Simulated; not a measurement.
**Ru2Pt: a trial structure relaxed**

The task: take a trial cell of Ru2Pt to zero force and stress.

Method: DFT PBE, scalar-relativistic, plane waves, PAW.

**1. Starting point**

It takes space group P4/mmm (No. 123, tetragonal). Conventional cell: a = 3.908 Å, b = 3.908 Å, c = 2.575 Å, α = 90.00°, β = 90.00°, γ = 90.00°. Around Ru (site symmetry mmm) lie 4 Pt at 2.34 Å and 2 Ru at 2.57 Å. Pt (site symmetry 4/mmm) has 8 Ru at 2.34 Å and 2 Pt at 2.57 Å as nearest neighbours.

Coordinates:

```cif
data_structure
_symmetry_space_group_name_H-M 'P 1'
_symmetry_Int_Tables_number 1
_cell_length_a 3.9085
_cell_length_b 3.9085
_cell_length_c 2.5747
_cell_angle_alpha 90.000
_cell_angle_beta 90.000
_cell_angle_gamma 90.000
_cell_volume 39.33
loop_
_atom_site_label
_atom_site_type_symbol
_atom_site_fract_x
_atom_site_fract_y
_atom_site_fract_z
_atom_site_occupancy
Ru1 Ru 0.00000 0.50000 0.50000 1
Ru2 Ru 0.50000 0.00000 0.50000 1
Pt1 Pt 0.00000 0.00000 0.00000 1
```

Recipe of the guess: species swapped into a database cell of Hg2Rh (P4/mmm, No. 123), with Ru on the Hg sites and Pt on the Rh sites. Lengths come from tabulated atomic sizes and are only a guess.

**2. Probe: one point on a coarse mesh**

Input file input.yaml:

```yaml
crystal:
  lattice:
    - [3.90845689, 0.0, 0.0]
    - [0.0, 3.90845689, 0.0]
    - [0.0, 0.0, 2.57472052]
  atoms:
    - { symbol: Ru, position: [0.0, 0.5, 0.5] }
    - { symbol: Ru, position: [0.5, 0.0, 0.5] }
    - { symbol: Pt, position: [0.0, 0.0, 0.0] }
basis:
  ecutwfc: 420
kpoints:
  mp_grid: { grid: [4, 4, 6] }
hamiltonian:
  xc: pbe
scf:
  occupations: { method: gaussian, width: 0.1 }
  lower_state_search: "off"
output:
  forces: true
  stress: true
  eigenvalues: true
```

On the command line:

```sh
$ dft run input.yaml --threads 1 --pin off --max-ram 2560MiB --backend cpu --events-out ev --progress --plain --runs-dir out
```

Standard output, cut to the lines that bear on the results:

```text
Warning: RAYON_NUM_THREADS=1 ignored (pool sized by the plan → 1); use --threads N
[...]
Pseudopotentials: kind: paw
Pseudopotential: Ru, paw, valence charge 16, recommended cutoff 420 eV (normal), Ru.paw
Pseudopotential: Pt, paw, valence charge 18, recommended cutoff 420 eV (normal), Pt.paw
Functional definition: PBE
[...]
Crystal: 3 atoms, lattice volume = 39.332 Å³
Basis set: ecut = 420 eV, 777 PW (Γ), exchange–correlation on 54×54×36 points (8 copies of the dense FFT grid, shifted against one another)
Bands: 30, of which v1, the nominal top of the filled ones, is band 25 counted from 1 (24 counted from 0)
Symmetry: 16 space group operations
Space group: P4/mmm (ITA 123), of the structure as read, at distance tolerance 3.4e-5 Å
k-points: 24 of 96
[...]
SCF iter   1: F=—  HF=-24273.172052 eV  |F-HF|=—  |Δ(HF+E_count)|=         —  Δρ=1.12e-2  dr2=1.49e-2  ethr=1.77e-3  ⟨swp⟩=5.9  Hψ=2864  notcnv=0
[...]
SCF iter   7: F=-24273.165534 eV  HF=-24273.165534 eV  |F-HF|=8.30e-9  |Δ(HF+E_count)|=   1.11e-7  Δρ=7.06e-6  dr2=1.67e-8  ethr=2.00e-10  ⟨swp⟩=7.2  Hψ=3114  notcnv=0
[...]
SCF converged after 7 iterations
Free energy (F): -24273.165534 eV
[...]
E sigma→0 (E₀):  -24273.150971 eV
Entropy (-TS):   -0.029127 eV (-9.709 meV/atom)
Fermi energy:    25.840130 eV
[...]
--- Forces (eV/Å), atoms counted from 1 ---
  atom   1  Ru     0.00000000     0.00000000     0.00000000
  atom   2  Ru     0.00000000    -0.00000000     0.00000000
  atom   3  Pt    -0.00000000     0.00000000     0.00000000
[...]
--- Stress (GPa, compression-positive) ---
      125.021881       0.000000       0.000000
        0.000000     125.021881       0.000000
        0.000000       0.000000     124.781475
  P = ⅓ Tr σ = 124.9417 GPa (1249.417 kbar)
--- Band table (eV; the first three rows and the last of 24) ---
[...]
```

Wall time 1.7 s (1 thread of Intel Xeon Platinum 8488C (Sapphire Rapids), shared host); peak memory 0.38 GiB.

From the probe: pressure 124.9 GPa, largest force 0.00 eV/Å, gap on this mesh none (metal). A cheap, loose relaxation comes first.

**3. A loose first relaxation**

input.yaml, as its differences from that of step 2:

```diff
@@ -22 +22,6 @@
   eigenvalues: true
+relax:
+  adjacent_minimum: "off"
+  f_tol: 0.04
+  max_steps: 70
+  cell: { stress_tol: 0.4 }
```

On the command line:

```sh
$ dft run input.yaml --threads 1 --pin off --max-ram 2560MiB --backend cpu --events-out ev --progress --plain --runs-dir out
```

Standard output:

```text
Warning: RAYON_NUM_THREADS=1 ignored (pool sized by the plan → 1); use --threads N
Engine: dft, x86_64-unknown-linux-gnu
Pseudopotentials: kind: paw
Pseudopotential: Ru, paw, valence charge 16, recommended cutoff 420 eV (normal), Ru.paw
Pseudopotential: Pt, paw, valence charge 18, recommended cutoff 420 eV (normal), Pt.paw
Functional definition: PBE
  parameter kappa = 0.804
  parameter beta = 0.06672455060314922
  exchange = pbe_x(kappa = kappa, mu = beta*pi^2/3)
  correlation = pbe_c(beta = beta)
Crystal: 3 atoms, lattice volume = 39.332 Å³
Basis set: ecut = 420 eV, 777 PW (Γ), exchange–correlation on 54×54×36 points (8 copies of the dense FFT grid, shifted against one another)
Bands: 30, of which v1, the nominal top of the filled ones, is band 25 counted from 1 (24 counted from 0)
Symmetry: 16 space group operations
Space group: P4/mmm (ITA 123), of the structure as read, at distance tolerance 3.4e-5 Å
k-points: 24 of 96
Non-local potential: Ru, projectors of the file, l = 0: 3, l = 1: 2, l = 2: 2, l = 3: 1
Non-local potential: Pt, projectors of the file, l = 0: 3, l = 1: 2, l = 2: 2, l = 3: 1
PAW form: soft (Blöchl's): semilocal exchange-correlation on the pseudo side does not see the compensation charge
PAW one-centre angular grid: Ru, 590 points (default); XC on 64 Gauss nodes
PAW one-centre angular grid: Pt, 590 points (default); XC on 64 Gauss nodes
Initial density: superposition of atomic densities (neutral atoms: chi_scale 0, normalization atom), corrected by the library's trained network
Initial wavefunctions: pseudopotential atomic-orbital guess
Functional: x = pbe(κ = 0.804, μ = 0.2195149727645171), c = pbe(β = 0.06672455060314922)
SCF iter   1: F=—  HF=-24273.172052 eV  |F-HF|=—  |Δ(HF+E_count)|=         —  Δρ=1.12e-2  dr2=1.49e-2  ethr=1.77e-3  ⟨swp⟩=5.9  Hψ=2864  notcnv=0
preconditioner: auto → Kerker (q_TF=auto, 2.840 Å⁻¹)  [metal: Δε(μ)=0.044 eV  Ē_g=7.369 eV  σ=0.100 eV  W_gap=0.25  n_scr=10 (ndim 8)  ℏωp=30.2 eV  f_vac=0.004  D(μ)=5.93/eV (n_scr^D=96)]
SCF iter   2: F=—  HF=-24273.166962 eV  |F-HF|=—  |Δ(HF+E_count)|=   5.09e-3  Δρ=5.71e-3  dr2=4.05e-3  ethr=2.98e-5  ⟨swp⟩=2.0  Hψ=1182  notcnv=0
SCF iter   3: F=—  HF=-24273.165552 eV  |F-HF|=—  |Δ(HF+E_count)|=   1.41e-3  Δρ=7.33e-4  dr2=2.10e-4  ethr=8.10e-6  ⟨swp⟩=2.2  Hψ=1261  notcnv=0
SCF iter   4: F=—  HF=-24273.165515 eV  |F-HF|=—  |Δ(HF+E_count)|=   3.69e-5  Δρ=2.06e-4  dr2=3.46e-5  ethr=4.20e-7  ⟨swp⟩=2.0  Hψ=915  notcnv=0
SCF iter   5: F=—  HF=-24273.165535 eV  |F-HF|=—  |Δ(HF+E_count)|=   1.95e-5  Δρ=9.79e-5  dr2=5.50e-6  ethr=6.92e-8  ⟨swp⟩=2.2  Hψ=1082  notcnv=0
SCF iter   6: F=—  HF=-24273.165534 eV  |F-HF|=—  |Δ(HF+E_count)|=   3.99e-7  Δρ=2.55e-5  dr2=2.55e-7  ethr=1.10e-8  ⟨swp⟩=2.0  Hψ=912  notcnv=0
SCF iter   7: F=-24273.165534 eV  HF=-24273.165534 eV  |F-HF|=8.10e-9  |Δ(HF+E_count)|=   1.10e-7  Δρ=7.07e-6  dr2=1.69e-8  ethr=2.00e-10  ⟨swp⟩=7.4  Hψ=3122  notcnv=0
SCF 1 converged in 7 iterations: F = -24273.165534 eV  dr2 = 1.69e-8
relax step   1: F+E_penalty+E_count = -24273.16553436 eV  Δ(F+E_penalty+E_count) = +0.000e0 eV  max|allowed force component| = 1.714e-28 eV/Å  Δτ_max = 0.0000 Å  P = +124.942 GPa  Ω = 39.332 Å³  (7 SCF iters, dr2 threshold 1.00e-7 eV, accepted)
Crystal: 3 atoms, lattice volume = 45.220 Å³
Basis set: ecut = 420 eV, 897 PW (Γ), exchange–correlation on 54×54×36 points (8 copies of the dense FFT grid, shifted against one another)
Initial density: handed on by an earlier stage of this run
Initial wavefunctions: those handed on with the density
iter 1 solved again at ethr=6.13e-4 eV; its pass at ethr=3.10e-3 eV (dr2=3.06e-1 eV) is discarded
SCF iter   1: F=—  HF=-24276.210386 eV  |F-HF|=—  |Δ(HF+E_count)|=         —  Δρ=2.04e-2  dr2=3.07e-1  ethr=6.13e-4  ⟨swp⟩=1.0  Hψ=3934  notcnv=0
preconditioner: auto → LDOS  [metal: Δε(μ)=0.030 eV  Ē_g=6.259 eV  σ=0.100 eV  W_gap=0.17  n_scr=10 (ndim 8)  ℏωp=28.2 eV  f_vac=0.014  D(μ)=6.96/eV (n_scr^D=112)  β→1.0]
SCF iter   2: F=—  HF=-24276.186471 eV  |F-HF|=—  |Δ(HF+E_count)|=   2.39e-2  Δρ=1.19e-2  dr2=3.93e-2  ethr=6.13e-4  ⟨swp⟩=2.0  Hψ=821  notcnv=0
SCF iter   3: F=—  HF=-24276.185277 eV  |F-HF|=—  |Δ(HF+E_count)|=   1.19e-3  Δρ=1.06e-2  dr2=3.80e-2  ethr=7.87e-5  ⟨swp⟩=2.0  Hψ=1377  notcnv=0  defer=1
SCF iter   4: F=—  HF=-24276.177935 eV  |F-HF|=—  |Δ(HF+E_count)|=   7.34e-3  Δρ=1.55e-3  dr2=7.25e-4  ethr=7.59e-5  ⟨swp⟩=1.8  Hψ=874  notcnv=0  defer=1
SCF iter   5: F=—  HF=-24276.177994 eV  |F-HF|=—  |Δ(HF+E_count)|=   5.95e-5  Δρ=3.14e-4  dr2=3.49e-5  ethr=1.45e-6  ⟨swp⟩=2.0  Hψ=1004  notcnv=0  defer=1
SCF iter   6: F=—  HF=-24276.177994 eV  |F-HF|=—  |Δ(HF+E_count)|=   6.22e-8  Δρ=8.89e-5  dr2=2.42e-6  ethr=6.99e-8  ⟨swp⟩=2.4  Hψ=1128  notcnv=0  defer=1
SCF iter   7: F=-24276.177995 eV  HF=-24276.177995 eV  |F-HF|=6.99e-8  |Δ(HF+E_count)|=   5.25e-7  Δρ=1.86e-5  dr2=6.15e-8  ethr=6.00e-10  ⟨swp⟩=7.4  Hψ=3383  notcnv=0
SCF 2 converged in 7 iterations: F = -24276.177995 eV  dr2 = 6.15e-8
relax step   2: F+E_penalty+E_count = -24276.17799476 eV  Δ(F+E_penalty+E_count) = -3.012e0 eV  max|allowed force component| = 3.155e-30 eV/Å  Δτ_max = 0.0000 Å  P = +47.749 GPa  Ω = 45.220 Å³  energy of the carried Pulay correction = -4.465e-3 eV  (7 SCF iters, dr2 threshold 3.00e-7 eV, accepted)
Crystal: 3 atoms, lattice volume = 49.922 Å³
Basis set: ecut = 420 eV, 977 PW (Γ), exchange–correlation on 54×54×36 points (8 copies of the dense FFT grid, shifted against one another)
iter 1 solved again at ethr=2.71e-4 eV; its pass at ethr=3.10e-3 eV (dr2=1.35e-1 eV) is discarded
SCF iter   1: F=—  HF=-24277.109051 eV  |F-HF|=—  |Δ(HF+E_count)|=         —  Δρ=1.31e-2  dr2=1.36e-1  ethr=2.71e-4  ⟨swp⟩=1.0  Hψ=3896  notcnv=0
preconditioner: auto → LDOS  [metal: Δε(μ)=0.036 eV  Ē_g=5.582 eV  σ=0.100 eV  W_gap=0.19  n_scr=10 (ndim 8)  ℏωp=26.8 eV  f_vac=0.022  D(μ)=7.89/eV (n_scr^D=136)  β→1.0]
SCF iter   2: F=—  HF=-24277.094552 eV  |F-HF|=—  |Δ(HF+E_count)|=   1.45e-2  Δρ=6.55e-3  dr2=1.62e-2  ethr=2.71e-4  ⟨swp⟩=1.1  Hψ=723  notcnv=0
SCF iter   3: F=—  HF=-24277.094036 eV  |F-HF|=—  |Δ(HF+E_count)|=   5.16e-4  Δρ=5.21e-3  dr2=9.40e-3  ethr=3.24e-5  ⟨swp⟩=2.1  Hψ=1184  notcnv=0
SCF iter   4: F=—  HF=-24277.092376 eV  |F-HF|=—  |Δ(HF+E_count)|=   1.66e-3  Δρ=1.15e-3  dr2=5.54e-4  ethr=1.88e-5  ⟨swp⟩=1.6  Hψ=910  notcnv=0
SCF iter   5: F=—  HF=-24277.092348 eV  |F-HF|=—  |Δ(HF+E_count)|=   2.79e-5  Δρ=4.21e-4  dr2=6.63e-5  ethr=1.11e-6  ⟨swp⟩=2.5  Hψ=1156  notcnv=0
SCF iter   6: F=—  HF=-24277.092338 eV  |F-HF|=—  |Δ(HF+E_count)|=   9.33e-6  Δρ=9.27e-5  dr2=2.56e-6  ethr=1.33e-7  ⟨swp⟩=2.6  Hψ=1163  notcnv=0
SCF iter   7: F=-24277.092340 eV  HF=-24277.092339 eV  |F-HF|=8.32e-8  |Δ(HF+E_count)|=   1.02e-6  Δρ=3.50e-5  dr2=2.96e-7  ethr=6.00e-10  ⟨swp⟩=6.3  Hψ=3189  notcnv=0
SCF 3 converged in 7 iterations: F = -24277.092340 eV  dr2 = 2.96e-7
relax step   3: F+E_penalty+E_count = -24277.09233954 eV  Δ(F+E_penalty+E_count) = -9.143e-1 eV  max|allowed force component| = 3.576e-29 eV/Å  Δτ_max = 0.0000 Å  P = +14.327 GPa  Ω = 49.922 Å³  energy of the carried Pulay correction = -7.503e-3 eV  (7 SCF iters, dr2 threshold 3.00e-7 eV, accepted)
[... 13 lines left out ...]
relax step   4: F+E_penalty+E_count = -24277.23430553 eV  Δ(F+E_penalty+E_count) = -1.420e-1 eV  max|allowed force component| = 1.052e-29 eV/Å  Δτ_max = 0.0000 Å  P = -4.753 GPa  Ω = 54.085 Å³  energy of the carried Pulay correction = -9.865e-3 eV  (8 SCF iters, dr2 threshold 3.00e-7 eV, accepted)
[... 11 lines left out ...]
relax step   5: F+E_penalty+E_count = -24277.24775580 eV  Δ(F+E_penalty+E_count) = -1.345e-2 eV  max|allowed force component| = 2.340e-29 eV/Å  Δτ_max = 0.0000 Å  P = +0.614 GPa  Ω = 52.875 Å³  energy of the carried Pulay correction = -9.135e-3 eV  (6 SCF iters, dr2 threshold 3.00e-7 eV, accepted)
[... 10 lines left out ...]
relax step   6: F+E_penalty+E_count = -24277.25267925 eV  Δ(F+E_penalty+E_count) = -4.923e-3 eV  max|allowed force component| = 7.626e-30 eV/Å  Δτ_max = 0.0000 Å  P = +0.056 GPa  Ω = 52.925 Å³  energy of the carried Pulay correction = -9.209e-3 eV  (6 SCF iters, dr2 threshold 3.00e-7 eV, accepted)
[... 13 lines left out ...]
relax step   7: F+E_penalty+E_count = -24277.31034061 eV  Δ(F+E_penalty+E_count) = -5.766e-2 eV  max|allowed force component| = 8.415e-30 eV/Å  Δτ_max = 0.0000 Å  P = +2.200 GPa  Ω = 52.925 Å³  stress off target by 3.03e0 GPa  SCF on the basis re-selected at this cell (its energy is not comparable with the rows above)  (8 SCF iters)
[... 12 lines left out ...]
relax step   8: F+E_penalty+E_count = -24277.31858752 eV  Δ(F+E_penalty+E_count) = -8.247e-3 eV  max|allowed force component| = 2.840e-29 eV/Å  Δτ_max = 0.0000 Å  P = +0.371 GPa  Ω = 53.502 Å³  energy of the carried Pulay correction = -2.318e-4 eV  (6 SCF iters, dr2 threshold 3.00e-7 eV, accepted)
[... 9 lines left out ...]
relax step   9: F+E_penalty+E_count = -24277.31891036 eV  Δ(F+E_penalty+E_count) = -3.228e-4 eV  max|allowed force component| = 2.787e-29 eV/Å  Δτ_max = 0.0000 Å  P = +0.038 GPa  Ω = 53.622 Å³  energy of the carried Pulay correction = -2.816e-4 eV  (5 SCF iters, dr2 threshold 3.00e-7 eV, accepted)
iter 1 solved again at ethr=1.14e-7 eV; its pass at ethr=3.10e-3 eV (dr2=5.70e-5 eV) is discarded
SCF iter   1: F=—  HF=-24277.319183 eV  |F-HF|=—  |Δ(HF+E_count)|=         —  Δρ=7.05e-5  dr2=3.87e-7  ethr=1.14e-7  ⟨swp⟩=4.0  Hψ=4916  notcnv=0
preconditioner: auto → LDOS  [metal: Δε(μ)=0.009 eV  Ē_g=5.125 eV  σ=0.100 eV  W_gap=0.05  n_scr=10 (ndim 8)  ℏωp=25.9 eV  f_vac=0.035  D(μ)=6.65/eV (n_scr^D=88)  β→1.0]
SCF iter   2: F=—  HF=-24277.319155 eV  |F-HF|=—  |Δ(HF+E_count)|=   2.76e-5  Δρ=2.20e-5  dr2=1.63e-7  ethr=7.74e-10  ⟨swp⟩=2.0  Hψ=1319  notcnv=0
SCF iter   3: F=—  HF=-24277.319155 eV  |F-HF|=—  |Δ(HF+E_count)|=   5.30e-8  Δρ=8.83e-6  dr2=2.88e-8  ethr=3.25e-10  ⟨swp⟩=3.0  Hψ=1430  notcnv=0
SCF iter   4: F=—  HF=-24277.319155 eV  |F-HF|=—  |Δ(HF+E_count)|=   1.69e-8  Δρ=3.08e-6  dr2=5.90e-9  ethr=5.76e-11  ⟨swp⟩=1.0  Hψ=721  notcnv=0
SCF iter   5: F=-24277.319155 eV  HF=-24277.319155 eV  |F-HF|=7.75e-10  |Δ(HF+E_count)|=  1.71e-10  Δρ=1.60e-6  dr2=1.43e-9  ethr=3.84e-12  ⟨swp⟩=4.8  Hψ=2541  notcnv=0
SCF 10 converged in 5 iterations: F = -24277.319155 eV  dr2 = 1.43e-9
relax step  10: F+E_penalty+E_count = -24277.31915535 eV  Δ(F+E_penalty+E_count) = -2.450e-4 eV  max|allowed force component| = 1.998e-29 eV/Å  Δτ_max = 0.0000 Å  P = +0.022 GPa  Ω = 53.622 Å³  stress off target by 3.49e-2 GPa  SCF on the basis re-selected at this cell (its energy is not comparable with the rows above)  (5 SCF iters)
basis re-selected at this cell: Δ(F+E_penalty+E_count) = -2.450e-4 eV, ΔP = -0.016 GPa vs the last step (what re-selecting the basis moved, of the pressure what is left beyond the Pulay correction that the steps carried, after the strain that the cell walked since its last selection, with what the two solves' SCF thresholds leave and, on support functions, any second-order correction that the steps lacked; it is no measure of the basis error at this ecutwfc). This SCF's stress stands 3.49e-2 GPa from its target on what of the cell is left free (relax.cell.stress_tol is 4.00e-1 GPa) and its largest allowed force component is 2.00e-29 eV/Å (relax.f_tol is 4.00e-2 eV/Å): within both
SCF converged after 5 iterations
Free energy (F): -24277.319155 eV
Harris-Foulkes:  -24277.319155 eV  (|F-HF|=7.75e-10)
Internal energy: -24277.285909 eV  (E = F + TS)
E sigma→0 (E₀):  -24277.302532 eV
Entropy (-TS):   -0.033247 eV (-11.082 meV/atom)
Fermi energy:    17.492678 eV
--- Per-component energies (eV) ---
  E_band       = -527.793818
  E_kinetic    = 1663.777723
  E_local      = -5671.495994  (includes V_loc(G=0)·N_el)
  E_nonlocal   = 888.776254
  E_hartree    = 2051.415207
  E_xc         = -639.818512
  E_vxc        = -777.031164  (∫ρ·V_xc dr)
  E_paw        = -16376.958575  (= ΣΔE_a)
  E_vpaw       = -734.649805  (= ΣTr[D̂ρ^β])
  E_aug_tail   = -0.000176  (compensation charges beyond the density's cutoff)
  E_ewald      = -6192.981835
  E_smearing   = -0.033247  (= −TS)
  E_closure    = -0.000000  (closes the sum)
  Σ components = -24277.319155   (vs F -24277.319155, Δ=0.00e0)
--- Forces (eV/Å), atoms counted from 1 ---
  atom   1  Ru     0.00000000     0.00000000     0.00000000
  atom   2  Ru     0.00000000     0.00000000     0.00000000
  atom   3  Pt     0.00000000    -0.00000000     0.00000000
  max |Σ_I F_I| component: 3.98e-29 eV/Å
--- Stress (GPa, compression-positive) ---
        0.034907       0.000000       0.000000
        0.000000       0.034907       0.000000
        0.000000       0.000000      -0.005256
  P = ⅓ Tr σ = 0.0215 GPa (0.215 kbar)
--- Band table (eV; the first three rows and the last of 24) ---
  k-point 0: bands = ["-81.7958", "-55.0804", "-55.0673", "-36.0050", "-35.9364", "-35.9364", "-25.2287", "-25.2287", "-24.8346", "-24.8346", "-24.8290", "-24.8186", "8.6256", "10.9103", "11.4471", "11.8463", "13.7850", "13.7850", "14.4085", "14.7408", "15.2851", "17.4143", "17.8570", "17.9952", "17.9952", "18.3901", "18.7279", "18.7279", "19.1494", "19.1494"]
  k-point 1: bands = ["-81.7909", "-55.0651", "-55.0520", "-36.0993", "-35.9248", "-35.9248", "-25.2199", "-25.2199", "-24.9779", "-24.9648", "-24.8201", "-24.8201", "9.5674", "11.6380", "11.9969", "12.1977", "13.3309", "13.3309", "14.7477", "15.4559", "15.9043", "16.1697", "16.1697", "17.0786", "17.3374", "17.3374", "17.9196", "18.2602", "21.8638", "21.8638"]
  k-point 2: bands = ["-81.7812", "-55.0344", "-55.0211", "-36.2848", "-35.9015", "-35.9015", "-25.2691", "-25.2504", "-25.2023", "-25.2023", "-24.7907", "-24.7907", "11.8005", "12.5443", "12.5443", "13.0672", "13.1728", "13.1913", "14.3887", "14.3887", "15.4152", "16.0064", "16.0064", "16.1079", "17.0271", "17.7565", "18.0474", "18.2146", "24.2361", "24.9505"]
  k-point 23: bands = ["-81.7764", "-55.0121", "-55.0121", "-36.3859", "-35.8936", "-35.8936", "-25.3869", "-25.3869", "-25.2179", "-25.1289", "-24.8319", "-24.7311", "10.5253", "10.5253", "11.0998", "11.5037", "12.3863", "15.9880", "16.1798", "16.1798", "16.5947", "17.8007", "18.4010", "18.4010", "18.6083", "19.3537", "19.3699", "19.3699", "20.3562", "20.3562"]
--- Relaxed structure (8 steps of the walk, 8 accepted, 2 SCFs on fresh bases) ---
  F+E_penalty+E_count = -24277.31915535 eV   max|allowed force component| = 1.998e-29 eV/Å   (the final SCF, on the basis selected at the relaxed cell)
  cell:  # Å, volume = 53.6220 Å³
    - [4.4793637186712845, -4.924879153049396e-33, 0.0]
    - [-4.924879153049396e-33, 4.4793637186712845, 0.0]
    - [0.0, 0.0, 2.672453645570068]
  atoms:
    - { symbol: Ru, position: [-1.3237783335292959e-33, 0.5, 0.5] }
    - { symbol: Ru, position: [0.5, 7.057755752628054e-37, 0.5] }
    - { symbol: Pt, position: [3.7239285807503054e-34, 9.896898407662554e-35, 0.0] }
```

Run time: 21 s. Hardware: 1 thread of Intel Xeon Platinum 8488C (Sapphire Rapids), shared host; peak memory 0.4 GiB.

Step by step:

```
step  E - E(step 1) (eV/cell)  largest force component (eV/Å)  pressure (GPa)  volume (Å³)
   1                   0.0000                          0.0000          124.94        39.33
   2                  -3.0125                          0.0000           47.75        45.22
   3                  -3.9268                          0.0000           14.33        49.92
   4                  -4.0688                          0.0000           -4.75        54.09
   5                  -4.0822                          0.0000            0.61        52.88
   6                  -4.0871                          0.0000            0.06        52.93
   7                  -4.1448                          0.0000            2.20        52.93
   8                  -4.1531                          0.0000            0.37        53.50
   9                  -4.1534                          0.0000            0.04        53.62
  10                  -4.1536                          0.0000            0.02        53.62
```

Step 1 is the start. Steps 7, 10 each repeat the geometry before them on a plane-wave basis chosen anew, so the energy can jump there without any move.

|  | before | after | change |
| --- | --- | --- | --- |
| a (Å) | 3.908 | 4.479 | +14.6 % |
| b (Å) | 3.908 | 4.479 | +14.6 % |
| c (Å) | 2.575 | 2.672 | +3.8 % |
| volume (Å³/atom) | 13.11 | 17.87 | +36.3 % |
| shortest distance (Å) | 2.340 | 2.608 | +11.4 % |
| space group (0.01 Å) | P4/mmm | P4/mmm | same |

The run keeps the 16 symmetry operations of the start, so it could not have lowered the symmetry.

[end of part 1 of 2]
